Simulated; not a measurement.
# GaSiSb: the cost of one run

Computed with an electronic-structure code (DFT PBE+D3(BJ), scalar-relativistic, plane waves, PAW, unless a step's input says otherwise).

18 further runs of the same task are left out: 18 set aside as unsound or not needed. Runs told in other sessions of the task aren't counted.

## Step 1: The system as given

It takes space group Cm (No. 8, monoclinic). The conventional cell has a = 7.533 Å, b = 4.349 Å, c = 17.705 Å, α = 90.00°, β = 90.00°, γ = 90.00°. Around Ga (site symmetry m) lie 1 Si at 2.45 Å and 3 Sb at 2.61 Å. Around Sb (site symmetry m) lie 3 Ga at 2.61 Å and 1 Si at 2.63 Å. Si (site symmetry m) is surrounded by 1 Ga at 2.45 Å and 1 Sb at 2.63 Å.

Structure file:

```xyz
3
Lattice="4.3492 0.0000 0.0000 -2.1746 3.7665 0.0000 0.0000 0.0000 17.7051" Properties=species:S:1:pos:R:3 pbc="T T T"
Ga    0.0000    2.5110    4.7051
Sb    2.1746    1.2555    4.0000
Si    1.4497    1.6740    6.4951
```


## Step 3: Plan of the scan

Atoms count from 1 in the order of the input.

Si is moved along a line over the surface and along the normal, above a rigid substrate.

First coordinate, position of Si3 along the long diagonal of the hexagonal surface cell, from above Ga1: 9 values from 0.00 to 6.70 Å, periodic. Second coordinate, height of Si3 above the plane of Ga1: 8 values from −0.30 to 4.09 Å.

Nothing else is relaxed. Points are written as (first, second).

(The set-up runs are not shown.)

## Step 4: Grid point (2.51 Å, 2.49 Å)

input.yaml

```yaml
crystal:
  lattice:
    - [4.3491655765, 0.0, 0.0]
    - [-2.1745827882, 3.7664878745, 0.0]
    - [0.0, 0.0, 17.7051451955]
  atoms:
    - { symbol: Ga, position: [0.3333333333, 0.6666666667, 0.2657501615] }
    - { symbol: Sb, position: [0.6666666667, 0.3333333333, 0.2259230272] }
    - { symbol: Si, position: [0.6666666667, 0.3333333333, 0.406387246], spin: 2.0 }
basis:
  ecutwfc: 420
kpoints:
  mp_grid: { grid: [6, 6, 1] }
hamiltonian:
  xc: pbe
  pseudopotentials: { kind: paw, paw: { folder: soft_1 } }
  dispersion: d3bj
scf:
  occupations: { method: gaussian, width: 0.05 }
output:
  forces: true
  eigenvalues: true
  populations: true
magnetization:
  spin_polarized: true
efield:
  axis: 3
  dipole_correction: true
  ramp_width: 0.04
```

The run is started by

```
$ dft run input.yaml --threads 1 --pin off --max-ram 3072MiB --backend cpu --events-out ev --progress --plain --runs-dir out
```

What time and memory should one allow on 1 thread of Arm Neoverse V2, shared host?

About 15 s, with a peak of 0.45 GiB.
